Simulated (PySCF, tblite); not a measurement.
# C₇H₁₀O: Lewis adducts

Wanted: Lewis adducts for C₇H₁₀O (`CC1=CCCCC1=O`).

Computed with tblite 0.8.0 and PySCF 2.14.0 and routines of our own; the level stands in each step. Atoms count from 0.

## Step 1: The starting structure

18 atoms, charge 0, multiplicity 1; geometry from: start built from the parent or by distance geometry.

## Step 2: Relaxing the molecule with GFN2-xTB

The job: settings as JSON, then the geometry in Å.

```
{"job": {"kind": "relax", "xc": "GFN2-xTB", "basis": "xTB"}, "charge": 0, "multiplicity": 1}
C      2.545200     0.022400     0.057000
C      1.026400    -0.016800    -0.056300
C      0.373300    -1.064400    -0.557800
C     -1.141900    -1.126500    -0.654300
C     -1.819500    -0.195400     0.359700
C     -1.226800     1.201200     0.264000
C      0.285400     1.173200     0.457500
O      0.898000     2.125500     0.973300
H      2.852000     0.113600     1.106000
H      2.910200     0.882400    -0.491500
H      2.988600    -0.878300    -0.352700
H      0.893400    -1.915100    -0.962200
H     -1.466600    -2.164200    -0.394000
H     -1.449700    -0.922200    -1.668200
H     -2.899900    -0.133400     0.146700
H     -1.704200    -0.580400     1.388600
H     -1.423000     1.674700    -0.693700
H     -1.658500     1.816400     1.054500
```

Started as:

```sh
$ OMP_NUM_THREADS=1 python redox_run.py task.json out
```

The driver reads the jobs from task.json and runs them one after another.

The program printed:

```text
step      E/eV     max force
  0    -656.68789    2.272
  1    -656.74648    2.407
  2    -656.78694    0.341
  3    -656.79577    0.194
  4    -656.80660    0.175
  5    -656.80920    0.150
  6    -656.81322    0.136
  7    -656.81632    0.122
  8    -656.81786    0.082
  9    -656.81874    0.065
 10    -656.81952    0.074
 11    -656.82025    0.073
 12    -656.82085    0.068
 13    -656.82132    0.061
 14    -656.82174    0.049
 15    -656.82222    0.060
 16    -656.82283    0.068
 17    -656.82358    0.083
 18    -656.82436    0.079
 19    -656.82504    0.056
 20    -656.82556    0.060
 21    -656.82597    0.054
 22    -656.82636    0.053
 23    -656.82674    0.043
 24    -656.82701    0.034
 25    -656.82717    0.029
 26    -656.82728    0.024
 27    -656.82739    0.027
 28    -656.82750    0.028
 29    -656.82759    0.018
 30    -656.82764    0.021
 31    -656.82769    0.017
 32    -656.82774    0.020
 33    -656.82780    0.020
 34    -656.82785    0.015
 35    -656.82789    0.014
 36    -656.82792    0.011
 37    -656.82795    0.013
 38    -656.82797    0.010
 39    -656.82799    0.009
```

Hardware: 1 thread of Arm Neoverse V2, shared host.

Relaxation path: (not every step is listed)

```csv
step,energy from step 0 (eV),largest force (eV/Å)
0,0.0000,2.2719
1,-0.0586,2.4066
2,-0.0990,0.3406
3,-0.1079,0.1936
4,-0.1187,0.1754
5,-0.1213,0.1496
6,-0.1253,0.1361
7,-0.1284,0.1217
8,-0.1300,0.0822
10,-0.1316,0.0745
12,-0.1330,0.0684
14,-0.1338,0.0491
16,-0.1349,0.0677
18,-0.1365,0.0787
20,-0.1377,0.0602
22,-0.1385,0.0528
24,-0.1391,0.0338
26,-0.1394,0.0241
28,-0.1396,0.0277
30,-0.1397,0.0212
32,-0.1398,0.0200
34,-0.1400,0.0145
35,-0.1400,0.0136
36,-0.1400,0.0109
37,-0.1401,0.0134
38,-0.1401,0.0102
39,-0.1401,0.0088
```

Distances of close pairs at the start and the end, largest changes first:

```csv
bond,before (Å),after (Å),change (Å)
C6–O7,1.244,1.212,-0.032
C2–C3,1.520,1.492,-0.027
C0–C1,1.524,1.497,-0.026
C3–H12,1.118,1.092,-0.026
C3–H13,1.079,1.097,+0.017
C1–C6,1.493,1.479,-0.014
C4–H15,1.105,1.092,-0.012
C4–H14,1.103,1.092,-0.011
```

The final coordinates are the input of the step that follows.

## Step 3: Harmonic vibrations with GFN2-xTB

The job: settings as JSON, then the geometry in Å.

```
{"job": {"kind": "ir", "xc": "GFN2-xTB", "basis": "xTB"}, "charge": 0, "multiplicity": 1}
C      2.503405     0.022730     0.058815
C      1.009876    -0.020967    -0.035217
C      0.341317    -1.054554    -0.553570
C     -1.146664    -1.132650    -0.637862
C     -1.796882    -0.205950     0.383449
C     -1.197562     1.188612     0.260134
C      0.301914     1.172799     0.475873
O      0.884763     2.096972     0.999951
H      2.800890     0.134812     1.100181
H      2.881449     0.890809    -0.479100
H      2.951164    -0.878805    -0.350329
H      0.889444    -1.900608    -0.948894
H     -1.473625    -2.163999    -0.486819
H     -1.454551    -0.841046    -1.649116
H     -2.876774    -0.167015     0.228718
H     -1.613422    -0.590544     1.389422
H     -1.373883     1.577283    -0.748303
H     -1.648377     1.884756     0.969355
```

The program printed:

```text
mode    cm-1     km/mol
  1      59.0      4.21
  2      89.0      0.07
  3     193.0      0.35
  4     276.0      3.92
  5     281.5      4.42
  6     316.5      0.10
  7     397.9      2.93
  8     453.7      0.66
  9     518.2      9.10
 10     593.2      0.48
 11     681.6      9.17
 12     736.3      4.00
 13     799.4      2.36
 14     889.7     19.85
 15     894.0      4.18
 16     934.9      6.23
 17     981.3      2.90
 18    1030.6      6.42
 19    1036.5      6.74
 20    1055.3     24.72
 21    1101.7     16.55
 22    1124.4     51.89
 23    1135.5      1.61
 24    1176.0     20.96
 25    1216.4      1.80
 26    1235.4     26.69
 27    1311.0      2.50
 28    1329.9     22.29
 29    1335.7     10.46
 30    1344.4      0.25
 31    1400.3      8.65
 32    1449.7      5.49
 33    1462.3      3.69
 34    1464.4      5.38
 35    1476.8      4.41
 36    1490.4      1.25
 37    1687.3    130.54
 38    1729.5    276.07
 39    2917.9     21.95
 40    2942.2     12.47
 41    2974.7     25.46
 42    2975.5     55.08
 43    2987.3     51.29
 44    2997.8     34.27
 45    3014.1     15.41
 46    3030.5     12.64
 47    3044.1      1.76
 48    3049.4     75.97
ZPE 398.488  H(298)-E 421.985  G(298)-E 314.315 kJ/mol  S 361.13 J/(mol K)
```

The strongest bands and the atoms that carry them (share of the mass-weighted mode):

```csv
cm⁻¹,km/mol,atoms
1124,51.9,"C6 21 %, C5 11 %"
1235,26.7,"H11 18 %, C1 16 %, C6 13 %, H15 12 %"
1687,130.5,"C1 45 %, C2 39 %"
1730,276.1,"C6 54 %, O7 35 %"
2976,55.1,"H15 44 %, H12 23 %, H14 21 %"
2987,51.3,"H14 42 %, H15 40 %"
2998,34.3,H17 85 %
3049,76.0,"H11 66 %, H10 26 %"
```

## Step 4: Optimising the geometry at PBE0-D3(BJ)/ma-def2-SVP

The job, as its differences from that of step 3:

```diff
@@ -1,2 +1,2 @@
-{"job": {"kind": "ir", "xc": "GFN2-xTB", "basis": "xTB"}, "charge": 0, "multiplicity": 1}
+{"job": {"xc": "PBE0", "basis": "ma-def2-SVP", "d3": "d3bj", "grid": 1, "kind": "geom"}, "charge": 0, "multiplicity": 1}
 C      2.503405     0.022730     0.058815
```

The program printed:

```text
step   0  E = -347.35086240  max force = 0.018198
step   1  E = -347.35263654  max force = 0.004397
step   2  E = -347.35268228  max force = 0.000444
step   3  E = -347.35268317  max force = 0.000515
step   4  E = -347.35267866  max force = 0.000490
step   5  E = -347.35267846  max force = 0.000171
optimisation converged
```

It took 81 s on 1 thread of Arm Neoverse V2, shared host; peak memory 0.82 GiB.

The steps of the relaxation:

```csv
step,energy from step 0 (eV),largest force component (eV/Å)
0,0.0000,0.9358
1,-0.0483,0.2261
2,-0.0495,0.0228
3,-0.0495,0.0265
4,-0.0494,0.0252
5,-0.0494,0.0088
```

Distances of close pairs at the start and the end, largest changes first:

```csv
bond,before (Å),after (Å),change (Å)
C2–H11,1.083,1.097,+0.014
C1–C2,1.336,1.349,+0.013
C0–H9,1.089,1.101,+0.012
C0–H10,1.087,1.099,+0.012
C0–H8,1.089,1.101,+0.012
C5–H16,1.095,1.107,+0.012
C3–H13,1.097,1.108,+0.011
C4–H15,1.092,1.104,+0.011
```

The next job starts from the end point, and lists it.

```csv
at the end point,value
point group (found at 0.08 Å tolerance),C1
"rotational constants (GHz, main isotopes)","3.053, 2.058, 1.292"
dipole moment (D),3.68
```

## Step 5: Single point (C7H10O): wB97X-D3(BJ)/ma-def2-SVP

Geometry: PBE0-D3(BJ)/ma-def2-SVP.

The job: settings as JSON, then the geometry in Å.

```
{"job": {"kind": "sp", "xc": "wB97X", "basis": "ma-def2-SVP", "d3": "d3bj", "grid": 2}, "charge": 0, "multiplicity": 1}
C      2.516540     0.105059     0.115878
C      1.029197     0.011983    -0.006378
C      0.388991    -1.032280    -0.571819
C     -1.096506    -1.162290    -0.679871
C     -1.822461    -0.266447     0.313598
C     -1.251649     1.142730     0.285230
C      0.244858     1.168196     0.504910
O      0.794323     2.113966     1.034548
H      2.813237     0.223576     1.169162
H      2.897838     0.994451    -0.409331
H      3.007376    -0.788547    -0.293213
H      0.992320    -1.847003    -0.990539
H     -1.384777    -2.217238    -0.540612
H     -1.400128    -0.913123    -1.715927
H     -2.903672    -0.251248     0.106592
H     -1.701821    -0.685145     1.327674
H     -1.430077     1.605968    -0.703845
H     -1.715232     1.804928     1.030439
```

The program printed:

```text
coarse grid: 14888 points
cycle   1  E = -347.7137918044  dE =  1.516e+00  |g| = 7.857e-01  |ddm| = 1.035e+01
cycle   2  E = -347.6019556453  dE =  1.118e-01  |g| = 1.170e+00  |ddm| = 8.609e+00
cycle   3  E = -347.8558976274  dE = -2.539e-01  |g| = 5.039e-02  |ddm| = 6.434e+00
cycle   4  E = -347.8568550257  dE = -9.574e-04  |g| = 2.832e-02  |ddm| = 4.617e-01
cycle   5  E = -347.8571008962  dE = -2.459e-04  |g| = 7.622e-03  |ddm| = 1.528e-01
cycle   6  E = -347.8571297226  dE = -2.883e-05  |g| = 2.647e-03  |ddm| = 7.456e-02
cycle   7  E = -347.8571339414  dE = -4.219e-06  |g| = 1.572e-03  |ddm| = 2.705e-02
final grid: 143384 points
cycle   8  E = -347.9086726717  dE = -2.146e-05  |g| = 6.220e-03  |ddm| = 1.161e-01
cycle   9  E = -347.9086677870  dE =  4.885e-06  |g| = 8.318e-03  |ddm| = 4.248e-02
cycle  10  E = -347.9086806465  dE = -1.286e-05  |g| = 4.660e-04  |ddm| = 2.808e-02
cycle  11  E = -347.9086806951  dE = -4.859e-08  |g| = 2.011e-04  |ddm| = 1.788e-03
cycle  12  E = -347.9086807076  dE = -1.248e-08  |g| = 6.603e-05  |ddm| = 1.116e-03
cycle  13  E = -347.9086807089  dE = -1.329e-09  |g| = 1.662e-05  |ddm| = 2.324e-04
converged SCF energy = -347.9086807089
```

It took 12 s on 1 thread of Arm Neoverse V2, shared host; peak memory 0.95 GiB.

## Step 6: Optimising the geometry with GFN2-xTB

This step treats C7H11O−, `CC1=C([O-])CCCC1`.

The job: settings as JSON, then the geometry in Å.

```
{"job": {"kind": "relax", "xc": "GFN2-xTB", "basis": "xTB"}, "charge": -1, "multiplicity": 1}
C      2.532800     0.098900     0.110600
C      1.018500     0.020600    -0.029400
C      0.406400    -1.039900    -0.568600
C     -1.099000    -1.147700    -0.700500
C     -1.825700    -0.270300     0.324900
C     -1.262600     1.141000     0.276500
C      0.245300     1.174000     0.493900
O      0.805800     2.123000     1.039600
H      2.822200     0.216700     1.167900
H      2.888500     0.991800    -0.404000
H      3.000500    -0.792500    -0.300100
H      0.983900    -1.853700    -0.990700
H     -1.396000    -2.214900    -0.524000
H     -1.392700    -0.915000    -1.724800
H     -2.911100    -0.234300     0.107100
H     -1.708200    -0.683200     1.348700
H     -1.428900     1.612100    -0.700800
H     -1.718800     1.793500     1.026900
H      0.287100    -0.465700    -1.507400
```

The program printed:

```text
step      E/eV     max force
  0    -672.94441   11.875
  1    -674.15583    6.578
  2    -674.79420    2.897
  3    -675.27054    2.349
  4    -675.55554    1.415
  5    -675.68310    1.003
  6    -675.75384    0.651
  7    -675.80724    0.711
  8    -675.85451    0.580
  9    -675.88273    0.364
 10    -675.89547    0.285
 11    -675.90791    0.281
 12    -675.91908    0.322
 13    -675.92789    0.256
 14    -675.93568    0.184
 15    -675.94352    0.247
 16    -675.95175    0.250
 17    -675.95980    0.256
 18    -675.96641    0.172
 19    -675.97153    0.168
 20    -675.97584    0.150
 21    -675.97936    0.146
 22    -675.98195    0.132
 23    -675.98380    0.118
 24    -675.98523    0.092
 25    -675.98638    0.087
 26    -675.98725    0.063
 27    -675.98798    0.082
 28    -675.98881    0.105
 29    -675.98994    0.110
 30    -675.99142    0.104
 31    -675.99313    0.089
 32    -675.99488    0.096
 33    -675.99654    0.108
 34    -675.99812    0.093
 35    -675.99975    0.093
 36    -676.00146    0.091
 37    -676.00311    0.097
 38    -676.00460    0.098
 39    -676.00595    0.090
 40    -676.00730    0.096
 41    -676.00866    0.103
 42    -676.00996    0.096
 43    -676.01117    0.084
 44    -676.01248    0.091
 45    -676.01415    0.114
 46    -676.01618    0.129
 47    -676.01814    0.091
 48    -676.01971    0.085
 49    -676.02110    0.089
 50    -676.02233    0.155
 51    -676.02479    0.156
 52    -676.02845    0.124
 53    -676.03295    0.141
 54    -676.03540    0.144
 55    -676.03918    0.170
 56    -676.04513    0.143
 57    -676.04893    0.160
 58    -676.05502    0.264
 59    -676.05675    0.234
 60    -676.06328    0.230
 61    -676.06718    0.221
 62    -676.07235    0.161
 63    -676.07671    0.191
 64    -676.08135    0.125
 65    -676.08364    0.225
 66    -676.08603    0.109
 67    -676.08867    0.099
 68    -676.09421    0.180
 69    -676.09655    0.141
 70    -676.09949    0.150
 71    -676.10174    0.112
 72    -676.10419    0.122
 73    -676.10762    0.119
 74    -676.11188    0.107
 75    -676.11644    0.119
 76    -676.11850    0.197
 77    -676.12219    0.112
 78    -676.12518    0.109
 79    -676.12807    0.106
 80    -676.13157    0.131
 81    -676.13514    0.143
 82    -676.13819    0.108
 83    -676.14004    0.098
 84    -676.14103    0.101
 85    -676.14211    0.113
 86    -676.14419    0.112
 87    -676.14686    0.094
 88    -676.14883    0.096
 89    -676.15011    0.090
 90    -676.15104    0.062
 91    -676.15205    0.071
 92    -676.15345    0.111
 93    -676.15519    0.137
 94    -676.15680    0.145
 95    -676.15821    0.086
 96    -676.15950    0.103
 97    -676.16096    0.101
 98    -676.16325    0.128
 99    -676.16586    0.143
100    -676.16912    0.127
101    -676.17194    0.101
102    -676.17402    0.108
103    -676.17510    0.130
104    -676.17633    0.094
105    -676.17726    0.078
106    -676.17807    0.062
107    -676.17869    0.052
108    -676.17927    0.051
109    -676.17985    0.043
110    -676.18061    0.049
111    -676.18134    0.047
112    -676.18215    0.052
113    -676.18297    0.076
114    -676.18379    0.078
115    -676.18443    0.061
116    -676.18483    0.048
117    -676.18502    0.040
118    -676.18517    0.033
119    -676.18530    0.025
120    -676.18544    0.026
121    -676.18554    0.021
122    -676.18560    0.018
123    -676.18565    0.016
124    -676.18572    0.021
125    -676.18579    0.019
126    -676.18585    0.014
127    -676.18590    0.015
128    -676.18596    0.020
129    -676.18604    0.027
130    -676.18614    0.024
131    -676.18620    0.012
132    -676.18623    0.009
```

The steps of the relaxation: (not every step is listed)

```csv
step,energy from step 0 (eV),largest force (eV/Å)
0,0.0000,11.8751
1,-1.2114,6.5775
2,-1.8498,2.8974
3,-2.3261,2.3486
4,-2.6111,1.4146
5,-2.7387,1.0026
6,-2.8094,0.6507
7,-2.8628,0.7109
8,-2.9101,0.5797
19,-3.0271,0.1682
30,-3.0470,0.1042
41,-3.0643,0.1034
52,-3.0840,0.1244
63,-3.1323,0.1905
74,-3.1675,0.1073
85,-3.1977,0.1128
96,-3.2151,0.1030
107,-3.2343,0.0519
118,-3.2408,0.0333
127,-3.2415,0.0152
128,-3.2416,0.0203
129,-3.2416,0.0273
130,-3.2417,0.0243
131,-3.2418,0.0121
132,-3.2418,0.0094
```

Close pairs (by a distance rule), those that changed most:

```csv
bond,before (Å),after (Å),change (Å)
C1–C2,1.338,1.506,+0.168
C1–C6,1.484,1.363,-0.121
C6–O7,1.230,1.271,+0.041
C5–C6,1.524,1.551,+0.028
C2–H11,1.083,1.108,+0.024
C3–H12,1.122,1.099,-0.023
C0–C1,1.523,1.504,-0.019
C4–H15,1.110,1.094,-0.016
```

The final coordinates are the input of the step that follows.

## Step 7: Infrared spectrum with GFN2-xTB

The job: settings as JSON, then the geometry in Å.

```
{"job": {"kind": "ir", "xc": "GFN2-xTB", "basis": "xTB"}, "charge": -1, "multiplicity": 1}
C      2.487201     0.221057    -0.023946
C      0.983959     0.171129    -0.039294
C      0.397045    -1.068911    -0.660837
C     -1.087952    -0.926441    -0.972147
C     -1.795447    -0.364668     0.251593
C     -1.287297     1.043543     0.516564
C      0.259027     1.164043     0.550093
O      0.721461     2.211227     1.102068
H      2.788070     1.145109     0.463837
H      2.916075     0.200890    -1.036690
H      2.927121    -0.624247     0.526311
H      0.530524    -1.943738     0.005524
H     -1.515350    -1.896483    -1.261285
H     -1.224156    -0.237368    -1.810594
H     -2.885362    -0.360934     0.102957
H     -1.578753    -1.004440     1.112317
H     -1.658961     1.719547    -0.264104
H     -1.670764     1.417229     1.471519
H      0.941455    -1.312097    -1.588148
```

The program printed:

```text
mode    cm-1     km/mol
  1     100.5      0.30
  2     135.8      5.10
  3     174.4      0.34
  4     251.4      5.10
  5     273.0      9.68
  6     302.9      1.36
  7     377.0      3.80
  8     433.0      2.35
  9     485.3      5.01
 10     525.6     10.83
 11     604.9      6.26
 12     715.1      2.23
 13     837.4      5.31
 14     888.6     11.57
 15     927.8      1.63
 16     932.2      2.36
 17     960.9      7.52
 18    1035.5     14.89
 19    1045.7      0.58
 20    1057.4      3.48
 21    1087.2     58.57
 22    1124.6      1.57
 23    1131.7      3.96
 24    1162.6      1.89
 25    1216.0      8.39
 26    1235.9      1.29
 27    1251.3      9.54
 28    1310.8      4.18
 29    1333.9      2.10
 30    1343.7      8.65
 31    1353.1     15.50
 32    1365.5    164.78
 33    1390.8     82.88
 34    1489.6      1.75
 35    1493.7      5.71
 36    1500.2      3.63
 37    1504.8      9.58
 38    1518.3     22.99
 39    1520.8     53.91
 40    1697.6    413.07
 41    2728.4    161.29
 42    2813.5    174.38
 43    2826.9    114.55
 44    2852.2    152.47
 45    2863.3    274.89
 46    2876.8    257.88
 47    2891.9     99.96
 48    2938.9     98.05
 49    2946.0     27.60
 50    2953.6    188.53
 51    3030.1     33.28
ZPE 423.586  H(298)-E 447.294  G(298)-E 339.224 kJ/mol  S 362.47 J/(mol K)
```

The strongest bands and the atoms that carry them (share of the mass-weighted mode):

```csv
cm⁻¹,km/mol,atoms
1366,164.8,"C6 20 %, O7 16 %, C1 12 %, H9 12 %"
1698,413.1,"C6 53 %, C1 33 %"
2728,161.3,H11 83 %
2814,174.4,"H10 51 %, H9 40 %"
2852,152.5,H14 86 %
2863,274.9,"H9 49 %, H10 39 %"
2877,257.9,H12 81 %
2954,188.5,"H13 58 %, H15 32 %"
```

## Step 8: Relaxing the molecule at PBE0-D3(BJ)/ma-def2-SVP

This step treats C₇H₁₁O−, `CC1=C([O-])CCCC1`.

The job, as its differences from that of step 7:

```diff
@@ -1,2 +1,2 @@
-{"job": {"kind": "ir", "xc": "GFN2-xTB", "basis": "xTB"}, "charge": -1, "multiplicity": 1}
+{"job": {"xc": "PBE0", "basis": "ma-def2-SVP", "d3": "d3bj", "grid": 1, "kind": "geom"}, "charge": -1, "multiplicity": 1}
 C      2.487201     0.221057    -0.023946
```

The program printed:

```text
step   0  E = -347.97533518  max force = 0.022271
step   1  E = -347.97752187  max force = 0.002740
step   2  E = -347.97757106  max force = 0.000217
step   3  E = -347.97757261  max force = 0.000228
optimisation converged
```

It took 60 s on 1 thread of Arm Neoverse V2, shared host; peak memory 0.86 GiB.

Step by step:

```csv
step,energy from step 0 (eV),largest force component (eV/Å)
0,0.0000,1.1452
1,-0.0595,0.1409
2,-0.0608,0.0112
3,-0.0609,0.0117
```

Distances of close pairs at the start and the end, largest changes first:

```csv
bond,before (Å),after (Å),change (Å)
C1–C6,1.363,1.392,+0.028
C5–C6,1.551,1.536,-0.015
C0–H8,1.087,1.101,+0.014
C0–H10,1.100,1.114,+0.014
C0–H9,1.100,1.113,+0.013
C2–H11,1.108,1.121,+0.013
C4–H15,1.094,1.107,+0.013
C3–H13,1.094,1.106,+0.012
```

The next job starts from the end point, and lists it.

```csv
at the end point,value
point group (found at 0.08 Å tolerance),C1
"rotational constants (GHz, main isotopes)","2.857, 2.034, 1.261"
```

## Step 9: Single point (C₇H₁₁O−, CC1=C([O-])CCCC1): wB97X-D3(BJ)/ma-def2-SVP

Geometry: PBE0-D3(BJ)/ma-def2-SVP.

The job: settings as JSON, then the geometry in Å.

```
{"job": {"kind": "sp", "xc": "wB97X", "basis": "ma-def2-SVP", "d3": "d3bj", "grid": 2}, "charge": -1, "multiplicity": 1}
C      2.493544     0.186327    -0.042133
C      1.000190     0.144226    -0.063574
C      0.377387    -1.070787    -0.687190
C     -1.117789    -0.928801    -0.944861
C     -1.803464    -0.326268     0.271320
C     -1.254607     1.066714     0.546053
C      0.277674     1.176351     0.527613
O      0.756919     2.227932     1.058070
H      2.819445     1.117925     0.446657
H      2.946126     0.152746    -1.058262
H      2.942935    -0.667848     0.513965
H      0.540786    -1.986381    -0.062183
H     -1.563110    -1.906384    -1.210242
H     -1.277954    -0.257557    -1.809510
H     -2.902166    -0.301869     0.136844
H     -1.609568    -0.977548     1.144756
H     -1.654435     1.788358    -0.193142
H     -1.584920     1.437592     1.531707
H      0.885130    -1.311471    -1.647857
```

The program printed:

```text
coarse grid: 15512 points
cycle   1  E = -348.3112957234  dE =  1.351e+00  |g| = 8.490e-01  |ddm| = 7.029e+00
cycle   2  E = -348.1890938661  dE =  1.222e-01  |g| = 1.223e+00  |ddm| = 3.948e+01
cycle   3  E = -348.4841829910  dE = -2.951e-01  |g| = 1.067e-01  |ddm| = 3.503e+01
cycle   4  E = -348.4865911146  dE = -2.408e-03  |g| = 5.977e-02  |ddm| = 1.110e+00
cycle   5  E = -348.4875331806  dE = -9.421e-04  |g| = 6.846e-03  |ddm| = 6.278e-01
cycle   6  E = -348.4875645090  dE = -3.133e-05  |g| = 4.521e-03  |ddm| = 2.906e-01
cycle   7  E = -348.4875728395  dE = -8.331e-06  |g| = 1.354e-03  |ddm| = 1.158e-01
final grid: 148760 points
cycle   8  E = -348.5389425613  dE = -2.382e-05  |g| = 6.006e-03  |ddm| = 1.341e-01
cycle   9  E = -348.5389381461  dE =  4.415e-06  |g| = 8.058e-03  |ddm| = 3.045e-02
cycle  10  E = -348.5389503000  dE = -1.215e-05  |g| = 3.880e-04  |ddm| = 3.510e-02
cycle  11  E = -348.5389503875  dE = -8.750e-08  |g| = 2.747e-04  |ddm| = 1.135e-02
cycle  12  E = -348.5389504199  dE = -3.247e-08  |g| = 5.973e-05  |ddm| = 6.672e-03
cycle  13  E = -348.5389504247  dE = -4.797e-09  |g| = 4.068e-05  |ddm| = 3.661e-03
converged SCF energy = -348.5389504247
```

Wall time 13 s (1 thread of Arm Neoverse V2, shared host); peak memory 0.97 GiB.

(Continued in part 2 of 3.)
